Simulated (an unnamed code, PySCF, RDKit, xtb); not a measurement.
# WCl4F2: ranking a sample of isomers

A sample of isomers of WCl4F2 is drawn. Aim: find which of them has the lowest free energy at 298.15 K, then its properties. The sample is small against all isomers, and the most stable one of this formula need not be in it. One structure proposed beforehand is put among the starts (marked given), to see whether the search confirms or beats it.

The funnel: GFN2-xTB relaxations, single points with a density functional, relaxations at PBE0-D4/def2-SVP, harmonic vibrations (at GFN2-xTB), and a last energy at a higher level. All values are calculated.

1 further run of the same task is left out (set aside as unsound or not needed).

### Step 1. Possible bonding patterns

Isomers were drawn by moving bonds and hydrogen atoms under normal valences; this is a sample, not all of them. O–O, O–halogen and N–halogen bonds and N–N–N chains are not drawn. That gives 1 candidate.

| label | SMILES | spin |
| --- | --- | --- |
| c489 | [F][W]([F])([Cl])([Cl])([Cl])[Cl] | singlet |

Candidates are built by distance geometry, with a force field where one applies, in up to four conformers (letters a to d). 6 more come from a given structure, shaken or with two atoms exchanged.

### Step 2. First filter: tight binding

All 8 starts are relaxed the same way. One of them, c489b (drawn by moving bonds, embedded by distance geometry), in full:

The input, start.xyz:

```xyz
7
c489b
Cl    -3.340960     0.818241     2.167536
Cl     1.160874     0.191943     0.762351
Cl     0.736900     2.466190     0.829996
Cl    -0.405110     1.566478    -1.045205
F     -1.852021     2.554369     0.404771
F     -1.858731     0.889131    -0.398785
W     -1.113302     0.459992     1.398529
```

The run is started by

```bash
$ xtb start.xyz --gfn 2 --opt
```

Log, shortened:

```text
* xtb version 6.7.1
[...]
          :  # basis functions                  58          :
[...]
          :  # electrons                        48          :
[...]
          :  Hamiltonian                  GFN2-xTB          :
[...]
          :  net charge                          0          :
          :  unpaired electrons                  0          :
[...]
   *** convergence criteria satisfied after 60 iterations ***
[...]
   *** GEOMETRY OPTIMIZATION CONVERGED AFTER 31 ITERATIONS ***
[...]
   *** convergence criteria satisfied after 3 iterations ***
[...]
         ::                     SUMMARY                     ::
         :::::::::::::::::::::::::::::::::::::::::::::::::::::
         :: total energy             -30.443220238172 Eh    ::
         :: gradient norm              0.000217472750 Eh/a0 ::
         :: HOMO-LUMO gap              2.791928033781 eV    ::
         ::.................................................::
         :: SCC energy               -30.463302101412 Eh    ::
         :: -> isotropic ES           -0.055790826830 Eh    ::
         :: -> anisotropic ES         -0.002892425661 Eh    ::
         :: -> anisotropic XC         -0.004524879950 Eh    ::
         :: -> dispersion             -0.010321478824 Eh    ::
         :: repulsion energy           0.020081863239 Eh    ::
         :: add. restraining           0.000000000000 Eh    ::
         :: total charge               0.000000000000 e     ::
         :::::::::::::::::::::::::::::::::::::::::::::::::::::
[...]
        24        2.0000           -0.4730160             -12.8714 (HOMO)
        25                         -0.3704145             -10.0795 (LUMO)
[...]
     #   Z          covCN         q      C6AA      α(0)
     1  17          0.876    -0.182   104.843    15.664
     2  17          0.884    -0.138   103.444    15.560
     3  17          0.883    -0.138   103.440    15.559
     4  17          0.876    -0.182   104.841    15.664
     5   9          0.759    -0.349    12.898     4.242
     6   9          0.759    -0.349    12.900     4.242
     7  74          4.967     1.340   361.776    41.950
[...]
     #   Z sym  total        # sym  WBO       # sym  WBO       # sym  WBO
 ---------------------------------------------------------------------------
     1  17      1.416 --     7      1.168
     2  17      1.490 --     7      1.246
     3  17      1.491 --     7      1.246
     4  17      1.416 --     7      1.168
     5   9      1.115 --     7      0.906
     6   9      1.115 --     7      0.906
     7  74      6.640 --     3      1.246     2      1.246     4      1.168
                             1      1.168     5      0.906     6      0.906
 ---------------------------------------------------------------------------
[...]
molecular dipole:
                 x           y           z       tot (Debye)
 q only:        0.981      -0.111       0.552
   full:        0.578      -0.064       0.326       1.694
molecular quadrupole (traceless):
[...]
          | TOTAL ENERGY              -30.443220238172 Eh   |
          | GRADIENT NORM               0.000217472750 Eh/α |
          | HOMO-LUMO GAP               2.791928033781 eV   |
           -------------------------------------------------
[...]
```

### Step 3. Distinct minima at GFN2-xTB

8 of the 8 relaxations converged; the search merged 6 into others by its test of bonds and energy. 2 distinct structures remain:

| label | start | SMILES after | spin | energy (kcal/mol) |
| --- | --- | --- | --- | --- |
| c987 | altered | [F][W]([F])([Cl])([Cl])([Cl])[Cl] ‡ | singlet | 0.0 |
| c250 | altered | [F][W]([F])([Cl])([Cl])([Cl])[Cl] ‡ | triplet | 61.4 |

‡ marks the bonded skeleton alone, with all bonds drawn single: no Lewis structure was assigned that passes a check against the bond lengths.

GFN2-xTB has no spin polarisation, so it can't rank spin states and is rough for open shells.

### Step 4. Second filter: single points

A choice of the minima (the low ones first, few conformers of a pattern, up to a cap) and the lowest that fell apart get a single point at r2SCAN-D4/def2-SVP on the tight-binding geometry. The first, c987:

The input, input.yaml:

```yaml
crystal:
  periodic: [false, false, false]
  atoms:
    - symbol: Cl
      position_ang: [0.106416, -1.528562, 1.616380]
    - symbol: Cl
      position_ang: [0.023759, -1.623471, -1.626098]
    - symbol: Cl
      position_ang: [-0.185160, 1.700207, 1.499026]
    - symbol: Cl
      position_ang: [2.209042, 0.277583, -0.165759]
    - symbol: F
      position_ang: [-0.250273, 1.247894, -1.362135]
    - symbol: F
      position_ang: [-1.854512, -0.130152, -0.002887]
    - symbol: W
      position_ang: [0.012127, -0.011598, -0.004227]
basis:
  gaussian:
    orbitals: def2-SVP
hamiltonian:
  xc: {name: r2SCAN}
  dispersion: d4
scf:
  lower_state_search: "off"
output: {orbitals: {seedname: orbitals}}
```

The run is started by

```bash
$ dft run input.yaml --threads 2 --pin off --max-ram 6090MiB --events-out events.jsonl --progress --plain --runs-dir runs
```

Log, shortened:

```text
Warning: RAYON_NUM_THREADS=2 ignored (pool sized by the plan → 2); use --threads N
Functional definition: r2SCAN
  name "r2SCAN"
[...]
1383 factors; their error is unknown
[...]
mean field -57333.05822069 eV, -2106.9510278679 hartree, gradient 4.0e-6 eV, S^2 0.000000; 0 other end points of the search recorded, 0 dependent functions left out
reference -57333.05824529 eV, -2106.9510287716 hartree; 50, 50 occupied and 82, 82 virtual orbitals, 1383 factors
Total energy: -57333.14198729 eV, -2106.9541062335 hartree
Checks for a lower state left out: stability, starts, cluster_reference, orbital_swaps, neighbouring_geometries, increment
```

It took 5.1 s on 2 threads of Arm Neoverse V1, shared host; peak memory 0.19 GiB.

Relative energies in kcal/mol, each column from its lowest structure that stays in one piece:

| label | SMILES | spin | GFN2-xTB | r2SCAN-D4/def2-SVP |
| --- | --- | --- | --- | --- |
| c987 | [F][W]([F])([Cl])([Cl])([Cl])[Cl] ‡ | singlet | 0.0 | 0.0 |
| c250 | [F][W]([F])([Cl])([Cl])([Cl])[Cl] ‡ | triplet | 61.4 | 49.2 |

‡ marks the bonded skeleton alone, with all bonds drawn single: no Lewis structure was assigned that passes a check against the bond lengths.

### Step 5. A second relaxation of flagged starts

The search flagged some starts as rearranged, broken or without a Lewis structure after GFN2-xTB; these are relaxed at r2SCAN-D4/def2-SVP instead (label ending in r). The first, c489ar:

The input, input.yaml:

```yaml
crystal:
  periodic: [false, false, false]
  atoms:
    - {symbol: Cl, position_ang: [0.222200, -2.438200, 1.050400]}
    - {symbol: Cl, position_ang: [1.618000, 0.785600, -1.162200]}
    - {symbol: Cl, position_ang: [-0.383100, 1.594700, 0.617100]}
    - {symbol: Cl, position_ang: [1.888400, -0.177500, 1.037300]}
    - {symbol: F, position_ang: [-1.413100, 0.654700, -1.453200]}
    - {symbol: F, position_ang: [-1.724800, 0.312600, 0.510400]}
    - {symbol: W, position_ang: [-0.146200, -0.800000, -0.645500]}
basis:
  gaussian:
    orbitals: def2-SVP
output: {orbitals: {seedname: orbitals}}
scf:
  lower_state_search: "off"
relax:
  f_tol: 0.01
hamiltonian:
  xc: {name: r2SCAN}
  dispersion: d4
```

The run is started by

```bash
$ dft run input.yaml --threads 2 --pin off --max-ram 6090MiB --events-out events.jsonl --progress --plain --runs-dir runs
```

Log, shortened:

```text
Warning: RAYON_NUM_THREADS=2 ignored (pool sized by the plan → 2); use --threads N
[...]
Functional definition: r2SCAN
  name "r2SCAN"
[...]
1383 factors; their error is unknown
[...]
mean field -57320.98699441 eV, -2106.5074184841 hartree, gradient 1.5e-6 eV, S^2 0.000000; 0 other end points of the search recorded, 0 dependent functions left out
[...]
reference -57320.98701401 eV, -2106.5074192043 hartree; 50, 50 occupied and 82, 82 virtual orbitals, 1383 factors
relax step   1: F+E_penalty+E_count = -57321.06982547 eV  Δ(F+E_penalty+E_count) = +0.000e0 eV  max|allowed force component| = 6.487e0 eV/Å  Δτ_max = 0.0000 Å  (58 SCF iters, accepted)
[...]
relax step   4: F+E_penalty+E_count = -57329.44125840 eV  Δ(F+E_penalty+E_count) = -2.651e0 eV  max|allowed force component| = 4.509e0 eV/Å  Δτ_max = 0.1950 Å  (40 SCF iters, accepted)
[...]
relax step  12: F+E_penalty+E_count = -57333.25422922 eV  Δ(F+E_penalty+E_count) = -6.720e-4 eV  max|allowed force component| = 4.734e-3 eV/Å  Δτ_max = 0.0161 Å  (22 SCF iters, accepted)
Total energy: -57333.25425373 eV, -2106.9582319491 hartree
Atom 0 at    -0.003179    -2.293749    -0.327783 Å, force     0.000636     0.001969    -0.000721 eV/Å
Atom 1 at     1.618403     0.295635    -1.573893 Å, force    -0.002993    -0.000509     0.004734 eV/Å
Atom 2 at    -0.251593     2.260826     0.303774 Å, force     0.000908    -0.001905    -0.001590 eV/Å
Atom 3 at     1.478412    -0.168107     1.712763 Å, force    -0.003858    -0.000268    -0.003167 eV/Å
Atom 4 at    -1.320732     0.104357    -1.351983 Å, force     0.000316    -0.000587     0.001791 eV/Å
Atom 5 at    -1.432013    -0.255517     1.199737 Å, force     0.003135     0.000303    -0.000315 eV/Å
Atom 6 at    -0.027898    -0.011544    -0.008315 Å, force     0.001856     0.000997    -0.000733 eV/Å
Dipole moment:     0.198900     0.009322     0.010073 e Å
Checks for a lower state left out: stability, starts, cluster_reference, orbital_swaps, neighbouring_geometries, increment
```

Run time: 84 s. Hardware: 2 threads of Arm Neoverse V1, shared host; peak memory 0.2 GiB.

Energies at r2SCAN-D4/def2-SVP after that relaxation, from the lowest structure of the screen (which was not relaxed at this level):

| label | SMILES | spin | energy (kcal/mol) |
| --- | --- | --- | --- |
| c489ar | [F][W]([F])([Cl])([Cl])([Cl])[Cl] ‡ | singlet | -2.6 |

‡ marks the bonded skeleton alone, with all bonds drawn single: no Lewis structure was assigned that passes a check against the bond lengths.

### Step 6. Relaxing the best candidates

3 candidates are relaxed at PBE0-D4/def2-SVP (chosen among the lowest in one piece, with other spins of them). The first, c489ar:

The input, input.yaml:

```yaml
crystal:
  periodic: [false, false, false]
  atoms:
    - {symbol: Cl, position_ang: [-0.003179, -2.293749, -0.327783]}
    - {symbol: Cl, position_ang: [1.618403, 0.295635, -1.573893]}
    - {symbol: Cl, position_ang: [-0.251593, 2.260826, 0.303774]}
    - {symbol: Cl, position_ang: [1.478412, -0.168107, 1.712763]}
    - {symbol: F, position_ang: [-1.320732, 0.104357, -1.351983]}
    - {symbol: F, position_ang: [-1.432013, -0.255517, 1.199737]}
    - {symbol: W, position_ang: [-0.027898, -0.011544, -0.008315]}
basis:
  gaussian:
    orbitals: def2-SVP
hamiltonian:
  xc: pbe0
  dispersion: d4
scf:
  lower_state_search: "off"
relax:
  f_tol: 0.006
```

The run is started by

```bash
$ dft run input.yaml --threads 2 --pin off --max-ram 6090MiB --events-out events.jsonl --progress --plain --runs-dir runs
```

Log, shortened:

```text
Warning: RAYON_NUM_THREADS=2 ignored (pool sized by the plan → 2); use --threads N
[...]
Functional definition: PBE0
  name "PBE0"
[...]
1323 factors; integrals over basis functions are off by at most 1.4e-4 eV
[...]
mean field -57314.71454436 eV, -2106.2769101965 hartree, gradient 1.1e-6 eV, S^2 0.000000; 0 other end points of the search recorded, 0 dependent functions left out
[...]
reference -57314.71459763 eV, -2106.2769121538 hartree; 50, 50 occupied and 82, 82 virtual orbitals, 1323 factors
relax step   1: F+E_penalty+E_count = -57315.03189377 eV  Δ(F+E_penalty+E_count) = +0.000e0 eV  max|allowed force component| = 3.118e-1 eV/Å  Δτ_max = 0.0000 Å  (20 SCF iters, accepted)
[...]
relax step   3: F+E_penalty+E_count = -57315.04490281 eV  Δ(F+E_penalty+E_count) = -4.035e-3 eV  max|allowed force component| = 4.135e-2 eV/Å  Δτ_max = 0.0126 Å  (24 SCF iters, accepted)
[...]
relax step   4: F+E_penalty+E_count = -57315.04494080 eV  Δ(F+E_penalty+E_count) = -3.799e-5 eV  max|allowed force component| = 3.277e-3 eV/Å  Δτ_max = 0.0023 Å  (24 SCF iters, accepted)
Total energy: -57315.04499404 eV, -2106.2890539982 hartree
Atom 0 at    -0.002822    -2.278982    -0.326966 Å, force    -0.000192    -0.001480    -0.000460 eV/Å
Atom 1 at     1.610329     0.293089    -1.560133 Å, force    -0.001271    -0.000220     0.001057 eV/Å
Atom 2 at    -0.249744     2.246605     0.300645 Å, force     0.000029     0.001720     0.000321 eV/Å
Atom 3 at     1.470309    -0.166612     1.699240 Å, force    -0.001254     0.000285    -0.001112 eV/Å
Atom 4 at    -1.314095     0.104107    -1.346989 Å, force    -0.000326    -0.000374    -0.000335 eV/Å
Atom 5 at    -1.423514    -0.254766     1.196917 Å, force    -0.000263    -0.000147     0.000282 eV/Å
Atom 6 at    -0.029064    -0.011540    -0.008414 Å, force     0.003277     0.000217     0.000246 eV/Å
Dipole moment:     0.230446     0.010952     0.011450 e Å
Checks for a lower state left out: stability, starts, cluster_reference, orbital_swaps, neighbouring_geometries, increment
```

It took 19 s on 2 threads of Arm Neoverse V1, shared host; peak memory 0.33 GiB.

Energy change by step (eV): 0.0000, -0.0090, -0.0130, -0.0130.

After the run. Bond lengths: Cl1–W7 2.290 Å, Cl2–W7 2.278 Å, Cl3–W7 2.290 Å, Cl4–W7 2.278 Å, F5–W7 1.859 Å, F6–W7 1.859 Å. Some angles: Cl1–W7–Cl2 91.7°, Cl1–W7–Cl3 175.1°, Cl1–W7–Cl4 91.7°, Cl1–W7–F5 88.2°, Cl1–W7–F6 88.2°, Cl2–W7–Cl3 91.7°, Cl2–W7–Cl4 92.6°, Cl2–W7–F5 89.9°, Cl2–W7–F6 177.4°, Cl3–W7–Cl4 91.7°.

### Step 7. Ranking at PBE0-D4/def2-SVP

In the column r2SCAN-D4/def2-SVP, labels ending in r are relaxed at that level and the others are single points on GFN2-xTB geometries, so part of their difference is relaxation.

| label | spin | r2SCAN-D4/def2-SVP (kcal/mol) | PBE0-D4/def2-SVP, relaxed (kcal/mol) | time | note |
| --- | --- | --- | --- | --- | --- |
| c987 | singlet | 0.0 | 0.0 | 24 s | same minimum as c489ar |
| c489ar | singlet | -2.6 | 0.0 | 19 s |  |
| c250 | triplet | 49.2 | 42.8 | 3.6 min |  |

c987: Bond lengths: Cl1–W7 2.278 Å, Cl2–W7 2.290 Å, Cl3–W7 2.290 Å, Cl4–W7 2.278 Å, F5–W7 1.859 Å, F6–W7 1.859 Å. Some angles: Cl1–W7–Cl2 91.7°, Cl1–W7–Cl3 91.7°, Cl1–W7–Cl4 92.7°, Cl1–W7–F5 177.4°, Cl1–W7–F6 89.9°, Cl2–W7–Cl3 175.1°, Cl2–W7–Cl4 91.7°, Cl2–W7–F5 88.2°, Cl2–W7–F6 88.2°, Cl3–W7–Cl4 91.7°.

c489ar: Bond lengths: Cl1–W7 2.290 Å, Cl2–W7 2.278 Å, Cl3–W7 2.290 Å, Cl4–W7 2.278 Å, F5–W7 1.859 Å, F6–W7 1.859 Å. Some angles: Cl1–W7–Cl2 91.7°, Cl1–W7–Cl3 175.1°, Cl1–W7–Cl4 91.7°, Cl1–W7–F5 88.2°, Cl1–W7–F6 88.2°, Cl2–W7–Cl3 91.7°, Cl2–W7–Cl4 92.6°, Cl2–W7–F5 89.9°, Cl2–W7–F6 177.4°, Cl3–W7–Cl4 91.7°.

c250: Bond lengths: Cl1–W7 2.498 Å, Cl2–W7 2.255 Å, Cl3–W7 2.306 Å, Cl4–W7 2.428 Å, F5–W7 1.892 Å, F6–W7 1.829 Å. Some angles: Cl1–W7–Cl2 156.0°, Cl1–W7–Cl3 91.9°, Cl1–W7–Cl4 63.8°, Cl1–W7–F5 86.9°, Cl1–W7–F6 88.4°, Cl2–W7–Cl3 91.9°, Cl2–W7–Cl4 92.4°, Cl2–W7–F5 89.1°, Cl2–W7–F6 115.2°, Cl3–W7–Cl4 92.1°.

### Step 8. Vibrations and thermal terms

The lowest few go on as finalists. In this search the thermal terms come from GFN2-xTB at its own nearest minimum. The first, c489ar:

The input, start.xyz:

```xyz
7
c489ar
Cl    -0.002822    -2.278982    -0.326966
Cl     1.610329     0.293089    -1.560133
Cl    -0.249744     2.246605     0.300645
Cl     1.470309    -0.166612     1.699240
F     -1.314095     0.104107    -1.346989
F     -1.423514    -0.254766     1.196917
W     -0.029064    -0.011540    -0.008414
```

The run is started by

```bash
$ xtb start.xyz --gfn 2 --ohess tight
```

Log, shortened:

```text
* xtb version 6.7.1
[...]
          :  # basis functions                  58          :
[...]
          :  # electrons                        48          :
[...]
          :  Hamiltonian                  GFN2-xTB          :
[...]
          :  net charge                          0          :
          :  unpaired electrons                  0          :
[...]
   *** convergence criteria satisfied after 24 iterations ***
[...]
   *** GEOMETRY OPTIMIZATION CONVERGED AFTER 11 ITERATIONS ***
[...]
   *** convergence criteria satisfied after 3 iterations ***
[...]
         ::                     SUMMARY                     ::
         :::::::::::::::::::::::::::::::::::::::::::::::::::::
         :: total energy             -30.443220748384 Eh    ::
         :: gradient norm              0.000029592440 Eh/a0 ::
         :: HOMO-LUMO gap              2.791258762481 eV    ::
         ::.................................................::
         :: SCC energy               -30.463308670459 Eh    ::
         :: -> isotropic ES           -0.055778739131 Eh    ::
         :: -> anisotropic ES         -0.002892904741 Eh    ::
         :: -> anisotropic XC         -0.004526015397 Eh    ::
         :: -> dispersion             -0.010321506486 Eh    ::
         :: repulsion energy           0.020087922075 Eh    ::
         :: add. restraining           0.000000000000 Eh    ::
         :: total charge              -0.000000000000 e     ::
         :::::::::::::::::::::::::::::::::::::::::::::::::::::
[...]
        24        2.0000           -0.4730121             -12.8713 (HOMO)
        25                         -0.3704348             -10.0800 (LUMO)
[...]
     #   Z          covCN         q      C6AA      α(0)
     1  17          0.876    -0.182   104.843    15.664
     2  17          0.883    -0.138   103.441    15.559
     3  17          0.876    -0.182   104.843    15.664
     4  17          0.883    -0.138   103.441    15.559
     5   9          0.759    -0.349    12.899     4.242
     6   9          0.759    -0.349    12.898     4.242
     7  74          4.967     1.340   361.778    41.950
[...]
          | TOTAL ENERGY              -30.443220748400 Eh   |
          | TOTAL ENTHALPY            -30.423761468553 Eh   |
          | TOTAL FREE ENERGY         -30.473858111062 Eh   |
          | GRADIENT NORM               0.000029442058 Eh/α |
[...]
```

### Step 9. Thermal terms of the finalists

As xtb prints them, at 298.15 K, with its own treatment of low modes:

| label | SMILES | spin | lowest mode (cm⁻¹) | zero-point (kcal/mol) | G − E (kcal/mol) |
| --- | --- | --- | --- | --- | --- |
| c489ar | [F][W]([F])([Cl])([Cl])([Cl])[Cl] ‡ | singlet | 79 | 4.7 | -19.2 |
| c250 | [F][W]([F])([Cl])([Cl])([Cl])[Cl] ‡ | triplet | 67 | 4.4 | -20.6 |

‡ marks the bonded skeleton alone, with all bonds drawn single: no Lewis structure was assigned that passes a check against the bond lengths.

### Step 10. Last filter: a higher level

Single points at CCSD(T)/def2-SVP + MP2/def2-TZVPP - MP2/def2-SVP on the refined geometries decide the order.

c489ar, CCSD(T)/def2-SVP:

The input, input.yaml:

```yaml
crystal:
  periodic: [false, false, false]
  atoms:
    - symbol: Cl
      position_ang: [-0.002822, -2.278982, -0.326966]
    - symbol: Cl
      position_ang: [1.610329, 0.293089, -1.560133]
    - symbol: Cl
      position_ang: [-0.249744, 2.246605, 0.300645]
    - symbol: Cl
      position_ang: [1.470309, -0.166612, 1.699240]
    - symbol: F
      position_ang: [-1.314095, 0.104107, -1.346989]
    - symbol: F
      position_ang: [-1.423514, -0.254766, 1.196917]
    - symbol: W
      position_ang: [-0.029064, -0.011540, -0.008414]
basis:
  gaussian:
    orbitals: def2-SVP
correlation:
  method: ccsd_t
  frozen_orbitals: {Cl: 5, W: 0, F: 1}
```

The run is started by

```bash
$ dft run input.yaml --threads 2 --pin off --max-ram 6090MiB --events-out events.jsonl --progress --plain --runs-dir runs
```

Log, shortened:

```text
Warning: RAYON_NUM_THREADS=2 ignored (pool sized by the plan → 2); use --threads N
Functional definition: HF
  name "HF"
[...]
1201 factors; integrals over basis functions are off by at most 9.4e-4 eV
[...]
mean field -57216.45321142 eV, -2102.6658728149 hartree, gradient 2.7e-6 eV, S^2 0.000000; 0 other end points of the search recorded, 0 dependent functions left out
22 core orbitals not correlated: weight in the atoms' cores, before any rotation towards them, 1.000 or more for the frozen orbitals, at most 0.000 for the correlated occupied ones
reference -57216.45321142 eV, -2102.6658728149 hartree; 28, 28 occupied and 82, 82 virtual orbitals, 1201 factors
second order -35.77975890 eV of doubles, -0.00000000 eV of singles
cycle   1  -33.51534684 eV  change     2.3e0 eV  update   3.2e-1
[...]
cycle  12  -35.35540201 eV  change    5.7e-5 eV  update   1.3e-5
perturbative correction -1.51898857 eV, -0.0558218003 hartree
Total energy: -57253.32760201 eV, -2104.0209816745 hartree
```

Run time: 60 s. Hardware: 2 threads of Arm Neoverse V1, shared host; peak memory 0.89 GiB.

[end of part 1 of 2]
